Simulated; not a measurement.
# BaGe: a Ge atom hops into a vacancy

Aim: the barrier for Ge15 to jump 2.62 Å into the empty Ge site beside it, in a 2×1×2 supercell of BaGe with one Ge atom removed. The band relaxes its own ends first.

Program: an electronic-structure code. Level of theory: DFT PBE, plane waves, PAW, scalar-relativistic, no spin polarisation. These are calculated values, not measurements.

## (1) The system as given

The cell holds 15 atoms (Ba8Ge7): a = 10.071 Å, b = 6.456 Å, c = 8.561 Å, α = 90.00°, β = 90.00°, γ = 67.05°.

The empty site lies at (10.06, -6.69, -7.51) Å, and Ge15 starts at (10.08, -5.17, -5.37) Å. All atoms were shaken by about 0.02 Å to break the symmetry.

Coordinates:

```xyz
15
Lattice="10.0705 0.0000 0.0000 2.5176 -5.9453 0.0000 0.0000 0.0000 -8.5610" Properties=species:S:1:pos:R:3 pbc="T T T"
Ba    2.5157   -4.2779   -3.2576
Ba    5.0425   -1.6611   -1.0874
Ge    2.5326   -0.7656   -3.2037
Ge    5.0413   -5.1703   -1.0874
Ba    2.5300   -4.2733   -7.4965
Ba    5.0359   -1.6567   -5.3607
Ge    2.5259   -0.7608   -7.4714
Ge    5.0533   -5.1681   -5.3631
Ba    7.5365   -4.2784   -3.1873
Ba   10.0309   -1.6605   -1.0874
Ge    7.5452   -0.7348   -3.2134
Ge   10.0774   -5.1710   -1.0822
Ba    7.5644   -4.2687   -7.4963
Ba   10.0588   -1.6599   -5.3850
Ge   10.0802   -5.1689   -5.3690
```

## (2) Relaxing the ends and the band

crystal.atoms is the first end and neb.final_atoms the second, which differs in Ge15 alone.

Input file input.yaml:

```yaml
crystal:
  lattice:
    - [10.070522, 4.2e-07, 0.0]
    - [2.51763075, -5.94533189, 0.0]
    - [0.0, 0.0, -8.56104]
  atoms:
    - { symbol: Ba, position: [0.06992085, 0.71953264, 0.3805175] }
    - { symbol: Ba, position: [0.43086973, 0.27939322, 0.12701718] }
    - { symbol: Ge, position: [0.21929138, 0.12878136, 0.37421487] }
    - { symbol: Ge, position: [0.28318882, 0.86963931, 0.12701245] }
    - { symbol: Ba, position: [0.07154, 0.71875954, 0.87564968] }
    - { symbol: Ba, position: [0.43039853, 0.27865169, 0.62617799] }
    - { symbol: Ge, position: [0.21883268, 0.12797102, 0.87271846] }
    - { symbol: Ge, position: [0.28447905, 0.86926647, 0.62645154] }
    - { symbol: Ba, position: [0.56847051, 0.71961596, 0.3723009] }
    - { symbol: Ba, position: [0.92623824, 0.27929026, 0.12702132] }
    - { symbol: Ge, position: [0.71833235, 0.1235988, 0.37534659] }
    - { symbol: Ge, position: [0.78323878, 0.86975995, 0.12640457] }
    - { symbol: Ba, position: [0.57164951, 0.71798422, 0.8756273] }
    - { symbol: Ba, position: [0.92904024, 0.27920091, 0.62901407] }
    - { symbol: Ge, position: [0.78360739, 0.86939715, 0.6271454] }
kpoints:
  mp_grid: { grid: [2, 3, 2] }
magnetization:
  spin_polarized: false
scf:
  occupations: { method: cold, width: 0.15 }
hamiltonian:
  pseudopotentials: { kind: paw }
  xc: pbe
basis:
  ecutwfc: 420
neb:
  images: 5
  relax_end_points: true
  climbing: true
  f_tol: 0.1
  max_iterations: 40
  order_check: false
  final_atoms:
    - { symbol: Ba, position: [0.06992085, 0.71953264, 0.3805175] }
    - { symbol: Ba, position: [0.43086973, 0.27939322, 0.12701718] }
    - { symbol: Ge, position: [0.21929138, 0.12878136, 0.37421487] }
    - { symbol: Ge, position: [0.28318882, 0.86963931, 0.12701245] }
    - { symbol: Ba, position: [0.07154, 0.71875954, 0.87564968] }
    - { symbol: Ba, position: [0.43039853, 0.27865169, 0.62617799] }
    - { symbol: Ge, position: [0.21883268, 0.12797102, 0.87271846] }
    - { symbol: Ge, position: [0.28447905, 0.86926647, 0.62645154] }
    - { symbol: Ba, position: [0.56847051, 0.71961596, 0.3723009] }
    - { symbol: Ba, position: [0.92623824, 0.27929026, 0.12702132] }
    - { symbol: Ge, position: [0.71833235, 0.1235988, 0.37534659] }
    - { symbol: Ge, position: [0.78323878, 0.86975995, 0.12640457] }
    - { symbol: Ba, position: [0.57164951, 0.71798422, 0.8756273] }
    - { symbol: Ba, position: [0.92904024, 0.27920091, 0.62901407] }
    - { symbol: Ge, position: [0.71736467, 1.12577619, 0.87673803] }
```

Started as:

```sh
$ dft run input.yaml --threads 4 --pin off --max-ram 8192MiB --backend cpu --events-out ev --progress --plain --runs-dir out
```

Output (excerpt; [...] marks lines left out):

```text
Warning: neb: disabling space-group detection — the band's intermediate images generally break the endpoint symmetry, so no spatial operation reduces the k-mesh or symmetrises the density, except that a semilocal band can use its path's symmetry ahead of convergence; time reversal is [...]
Warning: RAYON_NUM_THREADS=4 ignored (pool sized by the plan → 4); use --threads N
[...]
Pseudopotentials: kind: paw
Pseudopotential: Ba, paw, valence charge 10, recommended cutoff 420 eV (normal), Ba.paw
Pseudopotential: Ge, paw, valence charge 14, recommended cutoff 420 eV (normal), Ge.paw
Functional definition: PBE
[...]
parallel-image band execution: 4 concurrent image workers
NEB image 0
Crystal: 15 atoms, lattice volume = 512.572 Å³
Basis set: ecut = 420 eV, 10017 PW (Γ), exchange–correlation on 144×90×120 points (8 copies of the dense FFT grid, shifted against one another)
Bands: 107, of which v1, the nominal top of the filled ones, is band 89 counted from 1 (88 counted from 0)
Symmetry: 1 space group operations
k-points: 8 of 12 (time reversal used)
[...]
SCF iter   1: F=—  HF=-77669.073035 eV  |F-HF|=—  |Δ(HF+E_count)|=         —  Δρ=2.64e-3  dr2=1.68e-1  ethr=1.77e-3  ⟨swp⟩=11.9  Hψ=4175  notcnv=0
[...]
NSCF: frozen V_eff on 8 k-points
NEB image 6
[...]
NSCF: frozen V_eff on 8 k-points
NEB end point (image 0): max|allowed force component| = 2.871e-1 eV/Å (the criterion of neb.relax_end_points is 2.000e-2)
NEB end point (image 6): max|allowed force component| = 2.691e-1 eV/Å (the criterion of neb.relax_end_points is 2.000e-2)
NEB image 0, for its relaxation
[...]
NEB image 0, for its relaxation
[...]
SCF iter  10: F=-77669.126306 eV  HF=-77669.126306 eV  |F-HF|=2.17e-8  |Δ(HF+E_count)|=   9.24e-9  S|Δr|=    0.00e0  Δρ=1.59e-6  dr2=4.98e-8  ethr=5.62e-11  ⟨swp⟩=3.0  Hψ=3187  notcnv=0
[...]
NEB image 0, for its relaxation
```

## (3) More of the same log

The log, continued (excerpt; [...] marks lines left out):

```text
SCF iter   1: F=—  HF=-77669.137147 eV  |F-HF|=—  |Δ(HF+E_count)|=         —  Δρ=8.87e-4  dr2=1.91e-2  ethr=1.50e-4  ⟨swp⟩=5.0  Hψ=1936  notcnv=0  defer=56
[...]
NEB image 0, for its relaxation
[...]
NEB image 0
[...]
NSCF: frozen V_eff on 8 k-points
NEB end point (image 0): relaxed in 26 SCF iterations, 0.088640 eV lower, largest move of an atom 0.105 Å; not tested for a saddle point
NEB image 6, for its relaxation
[...]
NEB image 6, for its relaxation
[...]
NEB image 6, for its relaxation
[...]
NEB image 6, for its relaxation
[...]
NEB image 6
[...]
NSCF: frozen V_eff on 8 k-points
NEB end point (image 6): relaxed in 25 SCF iterations, 0.077332 eV lower, largest move of an atom 0.093 Å; not tested for a saddle point
NEB image 1
[...]
NEB image 2
[...]
SCF iter   3: F=—  HF=-77668.704048 eV  |F-HF|=—  |Δ(HF+E_count)|=   9.16e-4  S|Δr|=    0.00e0  Δρ=8.81e-4  dr2=9.44e-3  ethr=2.16e-5  ⟨swp⟩=2.0  Hψ=1447  notcnv=0
```

## (4) The log goes on

The log, continued (excerpt; [...] marks lines left out):

```text
SCF iter   4: F=—  HF=-77668.700322 eV  |F-HF|=—  |Δ(HF+E_count)|=   3.73e-3  S|Δr|=    0.00e0  Δρ=4.11e-4  dr2=2.60e-3  ethr=5.30e-6  ⟨swp⟩=2.0  Hψ=1446  notcnv=0
[...]
NEB image 3
[...]
NEB image 4
[...]
NEB image 5
[...]
SCF iter  10: F=-77668.987867 eV  HF=-77668.987867 eV  |F-HF|=6.42e-9  |Δ(HF+E_count)|=   1.03e-8  S|Δr|=    0.00e0  Δρ=1.09e-6  dr2=2.04e-8  ethr=5.62e-11  ⟨swp⟩=4.0  Hψ=3035  notcnv=0
[...]
NEB iter   1: max|band force component| = 4.336e-1 eV/Å  barrier→ = 0.5798 eV  barrier← = 0.5799 eV  CI = image 3  Δτ_max = 0.1986 Å  (74 SCF iters)
[...]
NEB iter   4: max|band force component| = 5.354e-2 eV/Å  barrier→ = 0.3001 eV  barrier← = 0.3003 eV  CI = image 3  Δτ_max = 0.0164 Å  (40 SCF iters)
[...]
NEB iter   5: max|band force component| = 4.480e-2 eV/Å  barrier→ = 0.2982 eV  barrier← = 0.2983 eV  CI = image 3  Δτ_max = 0.0000 Å  (8 SCF iters)
WARN: NEB end point (image 0): the path dips 0.020719 eV below it before the top, so the barrier from the dip is that much higher. The path crosses a lower well, or the end point is a saddle point, which neb.relax_end_points tests for
[...]
WARN: NEB end point (image 6): the path dips 0.020929 eV below it before the top, so the barrier from the dip is that much higher. The path crosses a lower well, or the end point is a saddle point, which neb.relax_end_points tests for
[...]
    - { symbol: Ba, position: [0.44046023822487435, 0.25910390463154287, 0.11995109193428898] }
    - { symbol: Ge, position: [0.21421475035911447, 0.13369874001718904, 0.3735166364107335] }
    - { symbol: Ge, position: [0.2865823101015619, 0.8634976022730614, 0.12879857435875175] }
    - { symbol: Ba, position: [0.07918374278553411, 0.7104556826753816, 0.8884524175374693] }
    - { symbol: Ba, position: [0.4215893383144449, 0.2867658358367619, 0.6138635409885149] }
    - { symbol: Ge, position: [0.22126342768679957, 0.12725115238439288, 0.8738412184857909] }
    - { symbol: Ge, position: [0.27952763430498373, 0.8699526184159196, 0.6284817346894528] }
    - { symbol: Ba, position: [0.5723139765277199, 0.7361498804998201, 0.389093552873415] }
    - { symbol: Ba, position: [0.928477305212908, 0.26104636427607664, 0.11323538176702012] }
    - { symbol: Ge, position: [0.714082620466179, 0.15021107556202548, 0.36587584524228706] }
    - { symbol: Ge, position: [0.7867202753710426, 0.8469990744607133, 0.13647261579559836] }
    - { symbol: Ba, position: [0.5671524735268443, 0.7041973870321208, 0.8853203926672243] }
    - { symbol: Ba, position: [0.9336465074956967, 0.29301255410998195, 0.6170046595300774] }
    - { symbol: Ge, position: [0.7503813103206942, 0.9986426462024695, 0.7511705998041153] }
```

Wall time 6.6 min (4 threads of Arm Neoverse V2, shared host); peak memory 3.1 GiB.

## (5) The band, image by image

The 5 inner images lie between the fixed ends 0 and 6. Energy is taken from image 0, and the path length is the program's own coordinate along the band.

| image | path (Å) | energy (eV) | Ge11–Ge15 (Å) | Ge12–Ge15 (Å) | Ge15 x y z (Å) | band force (eV/Å) |
| --- | --- | --- | --- | --- | --- | --- |
| 0 | 0.000 | 0.0000 | 2.60 | 4.24 | 10.06 -5.20 -5.34 | - |
| 1 | 0.529 | -0.0207 | 2.61 | 4.31 | 10.08 -5.52 -5.54 | 0.020 |
| 2 | 1.057 | 0.1338 | 2.88 | 3.94 | 10.08 -5.80 -5.95 | 0.043 |
| 3* | 1.588 | 0.2982 | 3.42 | 3.42 | 10.07 -5.94 -6.43 | 0.013 |
| 4 | 2.124 | 0.1308 | 3.95 | 2.88 | 10.06 -6.07 -6.92 | 0.045 |
| 5 | 2.658 | -0.0211 | 4.30 | 2.61 | 10.07 -6.36 -7.33 | 0.021 |
| 6 | 3.192 | -0.0001 | 4.24 | 2.60 | 10.08 -6.68 -7.53 | - |

The star marks the climbing image.

image, energy (eV) and a bar:
```
        0      0.000 ##
        1     -0.021 
        2      0.134 ###############
        3      0.298 ##############################
        4      0.131 ##############
        5     -0.021 
        6      0.000 ##
```

How the highest energy settled:

```csv
iteration,highest image above image 0 (eV),largest band force (eV/Å)
1,0.5798,0.434
2,0.3254,0.219
3,0.3031,0.100
4,0.3001,0.054
5,0.2982,0.045
```

The band as a trajectory file:

```xyz
15
Lattice="10.071 0.000 0.000 2.518 -5.945 0.000 0.000 0.000 -8.561" Properties=species:S:1:pos:R:3 pbc="T T T" image=0 dE=0.0000
Ba    2.498   -4.297   -3.222
Ba    5.012   -1.624   -1.127
Ge    2.513   -0.746   -3.221
Ge    5.059   -5.151   -1.050
Ba    2.464   -4.300   -7.501
Ba    5.013   -1.622   -5.313
Ge    2.530   -0.783   -7.502
Ge    5.059   -5.150   -5.392
Ba    7.570   -4.289   -3.220
Ba   10.087   -1.598   -1.136
Ge    7.543   -0.765   -3.219
Ge   10.064   -5.206   -1.101
Ba    7.611   -4.345   -7.502
Ba   10.085   -1.596   -5.305
Ge   10.062   -5.203   -5.339
15
Lattice="10.071 0.000 0.000 2.518 -5.945 0.000 0.000 0.000 -8.561" Properties=species:S:1:pos:R:3 pbc="T T T" image=1 dE=-0.0207
Ba    2.493   -4.324   -3.273
Ba    5.077   -1.574   -1.092
Ge    2.516   -0.758   -3.193
Ge    5.068   -5.135   -1.057
Ba    2.458   -4.302   -7.552
Ba    4.958   -1.694   -5.283
Ge    2.538   -0.791   -7.501
Ge    5.033   -5.173   -5.406
Ba    7.584   -4.309   -3.311
Ba   10.010   -1.540   -1.058
Ge    7.547   -0.785   -3.225
Ge   10.054   -4.980   -1.261
Ba    7.604   -4.326   -7.518
Ba   10.148   -1.719   -5.236
Ge   10.077   -5.521   -5.537
15
Lattice="10.071 0.000 0.000 2.518 -5.945 0.000 0.000 0.000 -8.561" Properties=species:S:1:pos:R:3 pbc="T T T" image=2 dE=0.1338
Ba    2.468   -4.360   -3.277
Ba    5.099   -1.538   -1.056
Ge    2.503   -0.767   -3.179
Ge    5.066   -5.127   -1.077
Ba    2.526   -4.255   -7.591
Ba    4.933   -1.707   -5.243
Ge    2.547   -0.763   -7.488
Ge    5.014   -5.162   -5.383
Ba    7.615   -4.349   -3.334
Ba    9.994   -1.540   -1.010
Ge    7.561   -0.830   -3.234
Ge   10.054   -4.990   -1.244
Ba    7.532   -4.238   -7.552
Ba   10.168   -1.755   -5.243
Ge   10.084   -5.803   -5.949
15
Lattice="10.071 0.000 0.000 2.518 -5.945 0.000 0.000 0.000 -8.561" Properties=species:S:1:pos:R:3 pbc="T T T" image=3 dE=0.2982
Ba    2.466   -4.388   -3.273
Ba    5.088   -1.540   -1.027
Ge    2.494   -0.795   -3.198
Ge    5.060   -5.134   -1.103
Ba    2.586   -4.224   -7.606
Ba    4.968   -1.705   -5.255
Ge    2.549   -0.757   -7.481
Ge    5.005   -5.172   -5.380
Ba    7.617   -4.377   -3.331
Ba   10.007   -1.552   -0.969
Ge    7.569   -0.893   -3.132
Ge   10.055   -5.036   -1.168
Ba    7.484   -4.187   -7.579
Ba   10.140   -1.742   -5.282
Ge   10.071   -5.937   -6.431
15
Lattice="10.071 0.000 0.000 2.518 -5.945 0.000 0.000 0.000 -8.561" Properties=species:S:1:pos:R:3 pbc="T T T" image=4 dE=0.1308
Ba    2.456   -4.390   -3.243
Ba    5.086   -1.568   -1.023
Ge    2.488   -0.801   -3.223
Ge    5.051   -5.162   -1.121
Ba    2.621   -4.222   -7.619
Ba    5.028   -1.673   -5.271
Ge    2.540   -0.767   -7.478
Ge    5.007   -5.165   -5.373
Ba    7.630   -4.388   -3.290
Ba   10.009   -1.580   -0.966
Ge    7.571   -0.939   -3.056
Ge   10.063   -5.099   -1.065
Ba    7.456   -4.174   -7.618
Ba   10.092   -1.690   -5.309
Ge   10.058   -6.074   -6.918
15
Lattice="10.071 0.000 0.000 2.518 -5.945 0.000 0.000 0.000 -8.561" Properties=species:S:1:pos:R:3 pbc="T T T" image=5 dE=-0.0211
Ba    2.478   -4.353   -3.206
Ba    5.061   -1.605   -1.028
Ge    2.486   -0.793   -3.244
Ge    5.038   -5.170   -1.106
Ba    2.594   -4.235   -7.576
Ba    5.097   -1.625   -5.310
Ge    2.520   -0.756   -7.455
Ge    5.016   -5.137   -5.360
Ba    7.612   -4.388   -3.240
Ba   10.041   -1.620   -0.991
Ge    7.570   -0.945   -3.041
Ge   10.077   -5.144   -1.075
Ba    7.478   -4.213   -7.623
Ba   10.019   -1.601   -5.343
Ge   10.066   -6.362   -7.331
15
Lattice="10.071 0.000 0.000 2.518 -5.945 0.000 0.000 0.000 -8.561" Properties=species:S:1:pos:R:3 pbc="T T T" image=6 dE=-0.0001
Ba    2.543   -4.304   -3.173
Ba    5.058   -1.631   -1.080
Ge    2.496   -0.779   -3.250
Ge    5.039   -5.184   -1.078
Ba    2.540   -4.307   -7.547
Ba    5.090   -1.628   -5.360
Ge    2.494   -0.780   -7.470
Ge    5.024   -5.146   -5.360
Ba    7.534   -4.326   -3.160
Ba   10.054   -1.640   -1.082
Ge    7.559   -0.710   -3.206
Ge   10.082   -5.163   -1.080
Ba    7.542   -4.337   -7.552
Ba   10.013   -1.585   -5.360
Ge   10.081   -6.680   -7.527
```

## (6) What came out

```
                    quantity                                                                   value
      relaxation of the ends  0.089 eV lower, moves up to 0.10 Å; 0.077 eV lower, moves up to 0.09 Å
            barrier forwards                                                                 0.30 eV
           barrier backwards                                                                 0.30 eV
second end relative to first                                                                0.000 eV
               highest image                                                   3 of 0 to 6, climbing
             band iterations                                                                       5
```

The barrier from the first end is 0.30 eV, 12 times kT at 300 K, which at an assumed attempt frequency of 10^13 s⁻¹ means a rate near 10^8 s⁻¹. The ends differ by 1 meV at most. The band dips to -0.02 eV at image 5, below both ends, so a lower minimum lies on the way, and the climb from that dip is 0.32 eV. The input switches the test of curvatures off, so the top was not shown to be a first-order saddle. In 15 atoms the vacancy feels its images, and neither cell size nor mesh was tested.
